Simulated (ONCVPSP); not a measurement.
# Fluorine: generating and testing an ONCV potential

Aim: build the potential from the settings below, then test how well it stands in for the atom: other configurations, scattering, ghost states and the plane-wave cutoff that it needs.

The numbers are computed with ONCVPSP 4.0.1.1 (patched build) (PBE, scalar-relativistic, spin-unpolarised reference atom).

**1. Starting point**

Typed settings, in words:

| Item | Value |
| --- | --- |
| element | fluorine (F, Z = 9) |
| type | optimised norm-conserving Vanderbilt (ONCV) |
| frozen core | [He] |
| valence charge | 7 |
| reference configuration | 2s2 2p2 (charge +3) |
| partial waves | 2s: rc 0.60 bohr, ncon 4, nbas 8, qcut 12.8 1/bohr, 3 projectors, debl 0.5 Ha; 2p: rc 1.10 bohr, ncon 3, nbas 7, qcut 10.7 1/bohr, 2 projectors, debl 0.6 Ha; d scattering state at 0.39 Ha: rc 0.90 bohr, ncon 3, nbas 8, qcut 10.8 1/bohr, 3 projectors, debl 0.9 Ha |
| local potential | polynomial inside 0.50 bohr (lpopt 5, dvloc0 0 Ha) |
| core correction | Teter function, fcfact 3.75, rcfact 1 |

An earlier all-electron run gives the scale for the radii.

All-electron outer shells of the reference configuration (PBE, scalar-relativistic, ld1.x):

```
shell  level (eV)  outermost node (bohr)  outermost maximum (bohr)
   1s     -741.36                      –                      0.11
   2s      -91.21                   0.24                      0.72
   2p      -72.76                      –                      0.62
```

**2. The generation run**

Contents of F.dat:

```
# ATOM AND REFERENCE CONFIGURATION
# atsym  z   nc   nv     iexc    psfile
  F 9.00    1    2        4      upf
#
#   n    l    f
    1    0    2.00
    2    0    2.00
    2    1    2.00
#
# PSEUDOPOTENTIAL AND OPTIMIZATION
# lmax
    2
#
#   l,   rc,      ep,       ncon, nbas, qcut
    0    0.60    0.00    4    8   12.80
    1    1.10    0.00    3    7   10.70
    2    0.90    0.39    3    8   10.80
#
# LOCAL POTENTIAL
# lloc, lpopt,  rc(5),   dvloc0
    4    5    0.50    0.00
#
# VANDERBILT-KLEINMAN-BYLANDER PROJECTORs
# l, nproj, debl
    0    3    0.50
    1    2    0.60
    2    3    0.90
#
# MODEL CORE CHARGE
# icmod, fcfact, rcfact
    3    3.75    1.00
#
# LOG DERIVATIVE ANALYSIS
# epsh1, epsh2, depsh
   -5.00    5.00    0.04
#
# OUTPUT GRID
# rlmax, drl
    6.00    0.01
#
# TEST CONFIGURATIONS
# ncnf
    4
# nvcnf
#   n    l    f
    2
    2    0    2.00
    2    1    5.00
#
    2
    2    0    2.00
    2    1    4.00
#
    2
    2    0    2.00
    2    1    3.00
#
    2
    2    0    2.00
    2    1    4.50
#
```

Started as:

```sh
$ oncvpsp.x < F.dat > F.out
```

The output, F.out (without the consistency checks and plot data):

```text
ONCVPSP  (Optimized Norm-Conservinng Vanderbilt PSeudopotential)
scalar-relativistic version 4.0.1.1, modified

#   n    l    f        energy (Ha)
    1    0    2.00    -2.7244514E+01
    2    0    2.00    -3.3518256E+00
    2    1    2.00    -2.6739052E+00

Reference configufation results
  iterations    21
  all-electron total energy (Ha)   -9.53928083D+01

Begin loop to  construct optimized pseudo wave functions
and semi-local pseudopoentials for all angular momenta

WARNING wellstate: negative energy specified for n= 3 l=  0
WARNING scattering state with energy  0.25000000
WARNING will be used for the first projector

   Wellstate for l =  0  n =  4
     eigenvalue =   0.2500
     asymptotic potential =   0.7500
     half-point radius =  1.7570

   Wellstate for l =  0  n =  5
     eigenvalue =   0.7500
     asymptotic potential =   1.2500
     half-point radius =  3.7845

Calculating optimized projector #   1

 for l=   0

    Fraction of norm inside rc  0.226768
    Optimizing pswf for qcut=  12.78 a_B^-1,  ecut=  81.66 Ha
    Residual kinetic energy error=  9.22D-05 Ha

    Energy error per electron        Cutoff
         Ha          eV             Ha
         0.01000     0.27211       44.52
         0.00100     0.02721       61.20
         0.00010     0.00272       79.32
         0.00001     0.00027      464.50

Calculating optimized projector #   2

 for l=   0

    Fraction of norm inside rc  0.013291
    Optimizing pswf for qcut=  12.78 a_B^-1,  ecut=  81.66 Ha
    Residual kinetic energy error=  2.74D-04 Ha

    Energy error per electron        Cutoff
         Ha          eV             Ha
         0.01000     0.27211       22.36
         0.00100     0.02721       43.73
         0.00010     0.00272      203.11
         0.00001     0.00027      605.25

Calculating optimized projector #   3

 for l=   0

    Fraction of norm inside rc  0.012416
    Optimizing pswf for qcut=  12.78 a_B^-1,  ecut=  81.66 Ha
    Residual kinetic energy error=  2.98D-04 Ha

    Energy error per electron        Cutoff
         Ha          eV             Ha
         0.01000     0.27211       22.42
         0.00100     0.02721       43.93
         0.00010     0.00272      201.14
         0.00001     0.00027      590.44

WARNING wellstate: negative energy specified for n= 3 l=  1
WARNING scattering state with energy  0.25000000
WARNING will be used for the first projector

   Wellstate for l =  1  n =  4
     eigenvalue =   0.2500
     asymptotic potential =   0.7500
     half-point radius =  2.5662

Calculating optimized projector #   1

 for l=   1

    Fraction of norm inside rc  0.784358
    Optimizing pswf for qcut=  10.70 a_B^-1,  ecut=  57.29 Ha
    Residual kinetic energy error=  2.78D-05 Ha

    Energy error per electron        Cutoff
         Ha          eV             Ha
         0.01000     0.27211       37.28
         0.00100     0.02721       46.02
         0.00010     0.00272       53.15
         0.00001     0.00027      115.00

Calculating optimized projector #   2

 for l=   1

    Fraction of norm inside rc  0.027340
    Optimizing pswf for qcut=  10.70 a_B^-1,  ecut=  57.29 Ha
    Residual kinetic energy error=  1.64D-05 Ha

    Energy error per electron        Cutoff
         Ha          eV             Ha
         0.01000     0.27211       29.48
         0.00100     0.02721       41.62
         0.00010     0.00272       51.16
         0.00001     0.00027       60.20

   Wellstate for l =  2  n =  4
     eigenvalue =   0.3900
     asymptotic potential =   0.8900
     half-point radius =  2.6965

   Wellstate for l =  2  n =  5
     eigenvalue =   1.2900
     asymptotic potential =   1.7900
     half-point radius =  3.3700

   Wellstate for l =  2  n =  5
     eigenvalue =   2.1900
     asymptotic potential =   2.6900
     half-point radius =  2.6660

Calculating optimized projector #   1

 for l=   2

    Fraction of norm inside rc  0.021460
    Optimizing pswf for qcut=  10.79 a_B^-1,  ecut=  58.24 Ha
    Residual kinetic energy error=  6.38D-06 Ha

    Energy error per electron        Cutoff
         Ha          eV             Ha
         0.01000     0.27211       14.46
         0.00100     0.02721       28.51
         0.00010     0.00272       42.98
         0.00001     0.00027       55.16

Calculating optimized projector #   2

 for l=   2

    Fraction of norm inside rc  0.024811
    Optimizing pswf for qcut=  10.79 a_B^-1,  ecut=  58.24 Ha
    Residual kinetic energy error=  9.77D-06 Ha

    Energy error per electron        Cutoff
         Ha          eV             Ha
         0.01000     0.27211       16.87
         0.00100     0.02721       31.42
         0.00010     0.00272       45.94
         0.00001     0.00027       58.07

Calculating optimized projector #   3

 for l=   2

    Fraction of norm inside rc  0.029461
    Optimizing pswf for qcut=  10.79 a_B^-1,  ecut=  58.24 Ha
    Residual kinetic energy error=  1.69D-05 Ha

    Energy error per electron        Cutoff
         Ha          eV             Ha
         0.01000     0.27211       19.57
         0.00100     0.02721       34.65
         0.00010     0.00272       48.90
         0.00001     0.00027       61.41

Construct Vanderbilt / Kleinmman-Bylander projectors

B matrix Hermiticity error, ll=   0
   1   2   -1.4755E-04
   1   3    1.6565E-04
   2   3    5.5980E-06

  Orthonormal projector coefficients -5.1486E+02  3.7919E+01  1.0770E+01

B matrix Hermiticity error, ll=   1
   1   2   -1.2152E-04

  Orthonormal projector coefficients -3.4343E+00 -2.7590E+00

B matrix Hermiticity error, ll=   2
   1   2    6.5377E-06
   1   3    1.5365E-05
   2   3   -8.8973E-06

  Orthonormal projector coefficients -3.6899E+02 -8.2029E+00 -4.1431E+00

Model core correction analysis
  based on d2Exc/dn_idn_j

d2excae - all-electron derivatives

   -8.646861D-02   -7.843228D-02
   -7.843859D-02   -8.279285D-02

d2excps - pseudofunction derivatives with no core correction

   -8.355966D-02   -8.415011D-02
   -8.414898D-02   -8.904174D-02

rms 2nd derivative error    5.310670E-03

rmatch, rhocmatch    0.3417   14.6577

Teter function model core charge with specified parameters

d2excps - pseudofunction derivatives with core correction

   -8.392433D-02   -8.478460D-02
   -8.478336D-02   -9.031326D-02

rms 2nd derivative error    5.992457E-03

Pseudoatom total energy  -19.710957

Diagnostic tests using Vanderbilt-Kleinman-Bylander pseudopotentials
  1 or more projectors used as specified by nproj input data

   l    rcore       rmatch      e in        delta e   norm test  slope test

   0   0.6031116   0.6214234  -3.3518256  -0.0000256   1.0000829   1.0000218
   0   0.6031116   0.6214234   0.2500000   0.0001624   1.0004061   1.0004061
   0   0.6031116   0.6214234   0.7500000   0.0001755   1.0004225   1.0004225

   1   1.1035545   1.1370608  -2.6739052  -0.0000774   1.0000516   1.0000390
   1   1.1035545   1.1370608   0.2500000  -0.0000008   1.0002194   1.0002194

   2   0.9004558   0.9277956   0.3900000  -0.0001139   1.0001470   1.0001470
   2   0.9004558   0.9277956   1.2900000  -0.0001007   1.0001673   1.0001673
   2   0.9004558   0.9277956   2.1900000  -0.0000808   1.0001921   1.0001921

 Testing for bound ghosts
   n   l    E NL Schr. Eq   E Basis Diag.   E Cutoff

       0                      -24.975059    952.18  WARNING - GHOST(-)
   1   0       -3.351851       -3.199475    952.18

   2   1       -2.673983       -2.673184    182.58

       2                      -38.969385    543.31  WARNING - GHOST(-)
   3   2       -0.634269       -0.101333    543.31

 Testing for highly-localized positive-energy ghosts
       l    <radius>/rc     E Basis Diag.   E Cutoff

       0        0.671910       97.364810    952.18  WARNING - GHOST(+)

       0        0.838331      222.455166    952.18  WARNING - GHOST(+)

       0        0.874921      398.160399    952.18  WARNING - GHOST(+)

Test configuration 0

   n   l     f        eae           eps        diff
   1   0  2.0000  -27.24451375
   2   0  2.0000   -3.35182559   -3.35185121   -2.56D-05
   2   1  2.0000   -2.67390524   -2.67398264   -7.74D-05

    Total energies and differences
      AE_ref= -9.53928083D+01  AE_tst= -9.53928083D+01  dif=  0.00D+00
      PS_ref= -1.97109567D+01  PS_tst= -1.97109567D+01  dif= -2.49D-14
      PSP excitation error=  2.49D-14

Test configuration 1

   n   l     f        eae           eps        diff
   1   0  2.0000  -24.37853201
   2   0  2.0000   -1.09878951   -1.09311529    5.67D-03
   2   1  5.0000   -0.40834358   -0.41218991   -3.85D-03

    Total energies and differences
      AE_ref= -9.53928083D+01  AE_tst= -9.97443626D+01  dif= -4.35D+00
      PS_ref= -1.97109567D+01  PS_tst= -2.40810110D+01  dif= -4.37D+00
      PSP excitation error=  1.85D-02

Test configuration 2

   n   l     f        eae           eps        diff
   1   0  2.0000  -25.14104769
   2   0  2.0000   -1.74146106   -1.73976393    1.70D-03
   2   1  4.0000   -1.04032161   -1.04771070   -7.39D-03

    Total energies and differences
      AE_ref= -9.53928083D+01  AE_tst= -9.90317940D+01  dif= -3.64D+00
      PS_ref= -1.97109567D+01  PS_tst= -2.33626400D+01  dif= -3.65D+00
      PSP excitation error=  1.27D-02

Test configuration 3

   n   l     f        eae           eps        diff
   1   0  2.0000  -26.10145694
   2   0  2.0000   -2.49865894   -2.49968705   -1.03D-03
   2   1  3.0000   -1.80083139   -1.80839407   -7.56D-03

    Total energies and differences
      AE_ref= -9.53928083D+01  AE_tst= -9.76211871D+01  dif= -2.23D+00
      PS_ref= -1.97109567D+01  PS_tst= -2.19440535D+01  dif= -2.23D+00
      PSP excitation error=  4.72D-03

Test configuration 4

   n   l     f        eae           eps        diff
   1   0  2.0000  -24.73357002
   2   0  2.0000   -1.40406893   -1.40042248    3.65D-03
   2   1  4.5000   -0.70677430   -0.71259980   -5.83D-03

    Total energies and differences
      AE_ref= -9.53928083D+01  AE_tst= -9.94671589D+01  dif= -4.07D+00
      PS_ref= -1.97109567D+01  PS_tst= -2.38013594D+01  dif= -4.09D+00
      PSP excitation error=  1.61D-02
```

Wall time 8.4 s (1 thread of Neoverse-N1, shared host).

The projector energies used in the s channel were -3.352, 0.250, 0.750 Ha; the program set a typed value aside. The projector energies used in the p channel were -2.674, 0.250 Ha; the program set a typed value aside.

Partial waves on a coarse radial grid (AE all-electron, PS pseudo):

```tsv
r (bohr)	2p AE	2p PS
0.055	0.0651	0.0261
0.110	0.2053	0.1009
0.165	0.3698	0.2168
0.220	0.5313	0.3618
0.275	0.6756	0.5213
0.330	0.7967	0.6806
0.385	0.8932	0.8262
0.440	0.9662	0.9480
0.495	1.0170	1.0392
0.550	1.0475	1.0975
0.605	1.0605	1.1246
0.660	1.0586	1.1245
0.715	1.0443	1.1031
0.770	1.0202	1.0664
0.825	0.9883	1.0203
0.880	0.9507	0.9697
0.935	0.9088	0.9180
0.990	0.8642	0.8673
1.045	0.8179	0.8183
1.100	0.7708	0.7708
1.155	0.7238	0.7238
1.210	0.6775	0.6775
1.265	0.6323	0.6322
1.320	0.5885	0.5885
1.375	0.5465	0.5465
1.430	0.5065	0.5064
```

Densities times 4π (e/bohr³); a dash where the program caps the true core:

```tsv
r (bohr)	pseudo valence	true core	model core
0.055	2.401	–	50.6
0.165	6.385	–	25.83
0.275	11.8	44.97	6.076
0.385	15.47	7.153	0.4667
0.495	15.7	1.172	0.001009
0.605	13.19	0.198	0.0007181
0.715	9.645	0.03385	3.072e-05
0.825	6.525	0.005876	5.659e-06
0.935	4.25	0.001028	5.177e-06
1.045	2.725	0.0001814	0
1.155	1.729	3.244e-05	0
1.265	1.082	5.833e-06	0
1.375	0.6712	1.036e-06	0
```

**3. The configuration tests of the same run**

Excitation and ionisation energies from 2s2 2p2, with the error of the potential.

```tsv
valence configuration	charge	ΔE all-electron (eV)	error AE − PS (meV)
2s2 2p5	0	-118.412	+503
2s2 2p4	+1	-99.022	+346
2s2 2p3	+2	-60.637	+128
2s2 2p4.5	+0.5	-110.867	+438
```

**4. Scattering by logarithmic derivatives**

Taken from the files of the generation run. The phase is arctan(r·R′/R) of the radial function R, unwrapped, with energies in Ha. A pole is an energy at which the radial function vanishes at the test radius. The pseudo phase is shifted by a multiple of π to meet the all-electron one at the reference energy. Levels narrower than the energy grid can be missing from the poles. The last column is the largest difference on the grid between −0.5 and +0.5 Ha.

```tsv
channel	radius (bohr)	reference (Ha)	poles AE	poles PS	window around the reference with phases within 0.05 rad (Ha)	largest difference near zero (rad)
s	0.61	-3.35	none	none	the whole range	0.000
p	1.12	-2.67	-1.23	-1.23	the whole range	0.000
d	0.91	0.39	none	none	the whole range	0.000
```

Phases (rad) along the scan:

```tsv
E (Ha)	p AE	p PS	d AE	d PS
-4.96	0.739	0.739	1.072	1.072
-4.48	0.492	0.492	1.041	1.041
-4.00	0.078	0.078	1.005	1.005
-3.52	-0.473	-0.473	0.963	0.963
-3.04	-0.928	-0.928	0.913	0.913
-2.56	-1.209	-1.209	0.854	0.854
-2.08	-1.382	-1.382	0.782	0.782
-1.60	-1.500	-1.500	0.694	0.694
-1.12	-1.590	-1.590	0.586	0.586
-0.64	-1.666	-1.666	0.453	0.452
-0.16	-1.737	-1.737	0.291	0.291
0.32	-1.809	-1.809	0.102	0.102
0.80	-1.890	-1.890	-0.107	-0.107
1.28	-1.990	-1.990	-0.320	-0.320
1.76	-2.123	-2.123	-0.518	-0.518
2.24	-2.316	-2.316	-0.691	-0.691
2.72	-2.607	-2.609	-0.836	-0.836
3.20	-3.023	-3.026	-0.954	-0.954
3.68	-3.477	-3.480	-1.050	-1.050
4.16	-3.831	-3.834	-1.129	-1.129
4.64	-4.064	-4.067	-1.194	-1.194
```

**5. Convergence and ghost test**

From the same output: the cutoffs (Ha) at which the residual kinetic energy of the hardest occupied pseudo-wave falls to 1 and 0.1 mHa per electron are 61 Ha and 79 Ha.

The program's own ghost test: GHOST(-) flagged for s at -679.6 eV, d at -1060.4 eV; GHOST(+) flagged for s at 2649.4 eV, s at 6053.3 eV, s at 10834.5 eV.

Cutoff (Ha) at which the first wave of each channel reaches a given error (Ha per electron):

```tsv
error	s	p	d
1.0e-02	44.5	37.3	14.5
3.2e-03	52.9	41.9	21.0
1.0e-03	61.2	46.0	28.5
3.2e-04	67.8	49.7	36.0
1.0e-04	79.3	53.1	43.0
3.2e-05	379.3	57.7	49.3
1.0e-05	464.5	115.0	55.2
```

**6. What came out**

```
                                                quantity                                            value
  cutoffs for 1 and 0.1 mHa per electron, occupied waves                                  61 Ha and 79 Ha
                                            bound ghosts                s at -679.61 eV, d at -1060.41 eV
                                          GHOST(+) flags        s at 2649 eV, s at 6053 eV, s at 10834 eV
                            largest test error (AE − PS)                            +503 meV, for 2s2 2p5
largest phase difference near zero energy, channels read                                        0.000 rad
 rms error of d²Exc/dn², without and with the model core                                5.31 and 5.99 mHa
                 projector energies reset by the program  s: -3.352, 0.250, 0.750 Ha; p: -2.674, 0.250 Ha
```

In words: It has a bound ghost (s, d), a state that the atom doesn't have, and that rules the file out. By total energies transferability is poor: the largest error is 503 meV on 118.4 eV, for 2s2 2p5. It counts as hard, with 61 Ha needed at the looser tolerance. At the looser tolerance the 2s wave is the slowest; 2p needs 46 Ha. Near zero energy the phases of the channels with partial waves agree within 0.001 rad. The program also flags highly localised states, GHOST(+) (s). All of this concerns the isolated atom, not yet a solid.
